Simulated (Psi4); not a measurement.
**UN12/aug-pcseg-0 run of C2HBF (SMILES [C]#CBF)**

What is the energy change on altering one bond length of C2HBF at UN12/aug-pcseg-0? Input form: a QCSchema input.

The calculation is run with Psi4 1.11.

3 further runs of the same task are left out: 1 that didn't finish, 2 set aside as unsound or not needed.

## 1. Starting point

The species is C2HBF (5 atoms), meant as a doublet with charge 0. As SMILES, `[C]#CBF`. The shape is that of a GFN2-xTB optimisation.

Bond lengths: C1–C2 1.204 Å, C2–B3 1.516 Å, B3–F4 1.306 Å, B3–H5 1.173 Å. Angles: C1–C2–B3 174.9°, C2–B3–F4 119.8°, C2–B3–H5 120.8°, F4–B3–H5 119.4°.

## 2. A single-point energy at UN12/aug-pcseg-0

input.json

```json
{
  "schema_name": "qcschema_input",
  "schema_version": 1,
  "molecule": {
    "schema_name": "qcschema_molecule",
    "schema_version": 2,
    "symbols": ["C", "C", "B", "F", "H"],
    "geometry": [2.0002751, -2.0209865, 2.82145559, 0.93736085, -0.76099271, 1.25415454, -0.53549169, 0.61576726, -0.78230882, -2.22003135, -0.6010085, -2.11369646, -0.18211291, 2.76722045, -1.17960484],
    "molecular_charge": 0,
    "molecular_multiplicity": 2
  },
  "driver": "energy",
  "model": {
    "method": "n12",
    "basis": "aug-pcseg-0"
  },
  "keywords": {
    "reference": "uks",
    "scf_type": "direct"
  }
}
```

Run with:

```
$ psi4 --qcschema input.json -n 1 --memory 1600MB
```

stdout:

```text
[...]
  Running in c1 symmetry.
[...]
  Nuclear repulsion =   76.928397686709246
[...]
  Multiplicity = 2
[...]
  Nalpha       = 14
  Nbeta        = 13
[...]
    Number of basis functions: 55
[...]
   @DF-UKS iter   1:  -200.49243657908420   -2.78746e-01   1.64253e-02 ADIIS/DIIS
[...]
   @UKS iter  19:  -200.86739790966089   -3.09254e-09   1.18989e-07 DIIS
[...]
   @S^2 Observed:                7.801441806E-01
[...]
    Orbital Energies [Eh]
    ---------------------
    Alpha Occupied:
       1A    -24.279351     2A    -10.049572     3A     -9.985086
       4A     -6.691948     5A     -1.144425     6A     -0.739886
       7A     -0.545532     8A     -0.484234     9A     -0.449895
      10A     -0.438125    11A     -0.368748    12A     -0.328334
      13A     -0.313550    14A     -0.299833
    Alpha Virtual:
      15A     -0.117862    16A     -0.043004    17A     -0.022333
      18A     -0.002199    19A     -0.001600    20A      0.002554
      21A      0.030871    22A      0.038728    23A      0.053951
      24A      0.071109    25A      0.084126    26A      0.111057
[...]
  @UKS Final Energy:  -200.86739790966089
   => Energetics <=
    Nuclear Repulsion Energy =             76.9283976867092463
    One-Electron Energy =                -426.0666735906775671
    Two-Electron Energy =                 173.8751408187634411
    DFT Exchange-Correlation Energy =     -25.6042628244560362
    Empirical Dispersion Energy =           0.0000000000000000
    VV10 Nonlocal Energy =                  0.0000000000000000
    Total Energy =                       -200.8673979096608946
[...]
 Multipole Moments:
 ------------------------------------------------------------------------------------
     Multipole            Electronic (a.u.)      Nuclear  (a.u.)        Total (a.u.)
 ------------------------------------------------------------------------------------
 L = 1.  Multiply by 2.5417464519 to convert [e a0] to [Debye]
 Dipole X            :         -0.8464429            1.1681127            0.3216698
 Dipole Y            :         -0.7257573            1.0368673            0.3111100
 Dipole Z            :         -0.6289264            0.8550670            0.2261406
 Magnitude           :                                                    0.5013985
[...]
```

The result, in JSON:

```text
{
 "driver": "energy",
 "model": {
  "method": "n12",
  "basis": "aug-pcseg-0"
 },
 "success": true,
 "return_result": -200.8673979096609,
 "properties": {
  "calcinfo_nbasis": 55,
  "calcinfo_nmo": 55,
  "calcinfo_nalpha": 14,
  "calcinfo_nbeta": 13,
  "calcinfo_natom": 5,
  "nuclear_repulsion_energy": 76.92839768670925,
  "return_energy": -200.8673979096609,
  "scf_one_electron_energy": -426.06667359067757,
  "scf_two_electron_energy": 173.87514081876344,
  "scf_xc_energy": -25.604262824456036,
  "scf_dipole_moment": [0.32166980645280385, 0.31110997680335783, 0.22614059526699615],
  "scf_total_energy": -200.8673979096609,
  "scf_iterations": 19
 }
}
```

It took 5.4 s on 1 thread of Intel Xeon 6975P-C (Granite Rapids), shared host; peak memory 0.36 GiB.

## 3. The distorted shape, same level

c2hbf.json

```json
{
 "schema_name": "qcschema_input",
 "schema_version": 1,
 "molecule": {
  "schema_name": "qcschema_molecule",
  "schema_version": 2,
  "symbols": ["C", "C", "B", "F", "H"],
  "geometry": [2.74428673, -2.90294814, 3.91852286, 0.93736085, -0.76099271, 1.25415454, -0.53549169, 0.61576726, -0.78230882, -2.22003135, -0.6010085, -2.11369646, -0.18211291, 2.76722045, -1.17960484],
  "molecular_charge": 0,
  "molecular_multiplicity": 2
 },
 "driver": "energy",
 "model": {
  "method": "n12",
  "basis": "aug-pcseg-0"
 },
 "keywords": {
  "reference": "uks",
  "scf_type": "direct"
 }
}
```

Run with:

```
$ psi4 --qcschema c2hbf.json -n 1 --memory 1600MB
```

stdout:

```text
[...]
  Running in c1 symmetry.
[...]
  Nuclear repulsion =   67.363305023516418
[...]
  Multiplicity = 2
[...]
  Nalpha       = 14
  Nbeta        = 13
[...]
    Number of basis functions: 55
[...]
   @DF-UKS iter   1:  -199.94234917763799   -1.65697e-01   1.79487e-02 ADIIS/DIIS
[...]
   @UKS iter  29:  -200.67810464165913   -2.07535e-08   3.76213e-07 DIIS
[...]
   @S^2 Observed:                8.553810883E-01
[...]
    Orbital Energies [Eh]
    ---------------------
    Alpha Occupied:
       1A    -24.277082     2A    -10.147101     3A    -10.082744
       4A     -6.678190     5A     -1.142616     6A     -0.630559
       7A     -0.538215     8A     -0.497192     9A     -0.451083
      10A     -0.436659    11A     -0.366422    12A     -0.303676
      13A     -0.252877    14A     -0.250914
    Alpha Virtual:
      15A     -0.186814    16A     -0.180572    17A     -0.096230
      18A     -0.030618    19A     -0.021121    20A     -0.001428
      21A      0.002802    22A      0.017100    23A      0.035927
      24A      0.040623    25A      0.073380    26A      0.073888
[...]
  @UKS Final Energy:  -200.67810464165913
   => Energetics <=
    Nuclear Repulsion Energy =             67.3633050235164177
    One-Electron Energy =                -406.7833881633044371
    Two-Electron Energy =                 164.0022801424962609
    DFT Exchange-Correlation Energy =     -25.2603016443673809
    Empirical Dispersion Energy =           0.0000000000000000
    VV10 Nonlocal Energy =                  0.0000000000000000
    Total Energy =                       -200.6781046416591323
[...]
 Multipole Moments:
 ------------------------------------------------------------------------------------
     Multipole            Electronic (a.u.)      Nuclear  (a.u.)        Total (a.u.)
 ------------------------------------------------------------------------------------
 L = 1.  Multiply by 2.5417464519 to convert [e a0] to [Debye]
 Dipole X            :         -0.9884888            1.2505151            0.2620263
 Dipole Y            :         -0.6734821            0.9391863            0.2657042
 Dipole Z            :         -0.7965941            0.9765718            0.1799777
 Magnitude           :                                                    0.4143048
[...]
```

The result, in JSON:

```text
{
 "driver": "energy",
 "model": {
  "method": "n12",
  "basis": "aug-pcseg-0"
 },
 "success": true,
 "return_result": -200.67810464165913,
 "properties": {
  "calcinfo_nbasis": 55,
  "calcinfo_nmo": 55,
  "calcinfo_nalpha": 14,
  "calcinfo_nbeta": 13,
  "calcinfo_natom": 5,
  "nuclear_repulsion_energy": 67.36330502351642,
  "return_energy": -200.67810464165913,
  "scf_one_electron_energy": -406.78338816330444,
  "scf_two_electron_energy": 164.00228014249626,
  "scf_xc_energy": -25.26030164436738,
  "scf_dipole_moment": [0.26202631274510035, 0.2657042043572474, 0.1799776975635483],
  "scf_total_energy": -200.67810464165913,
  "scf_iterations": 29
 }
}
```

It took 7.2 s on 1 thread of Intel Xeon 6975P-C (Granite Rapids), shared host; peak memory 0.36 GiB.

## 4. Results

At UN12/aug-pcseg-0:

```
                                                         quantity          value
                                        first shape: total energy  -200.86740 Eh
                                       first shape: dipole moment         1.27 D
                  first shape: HOMO energy (highest over α and β)       -7.64 eV
                   first shape: LUMO energy (lowest over α and β)       -6.91 eV
                                                first shape: ⟨S²⟩          0.780
                                    distorted shape: total energy  -200.67810 Eh
                                   distorted shape: dipole moment         1.05 D
              distorted shape: HOMO energy (highest over α and β)       -6.45 eV
               distorted shape: LUMO energy (lowest over α and β)       -5.51 eV
                                            distorted shape: ⟨S²⟩          0.855
energy change with the C1–C2 bond stretched from 1.204 to 2.046 Å       5.151 eV
```

**Reading.** With the C1–C2 bond stretched from 1.204 to 2.046 Å the energy rises by 5.15 eV (497 kJ/mol). The first shape isn't relaxed at this level, so the change isn't measured from a minimum. ⟨S²⟩ (distorted shape) is 0.86 where a pure doublet has 0.75: the reference is spin-contaminated.
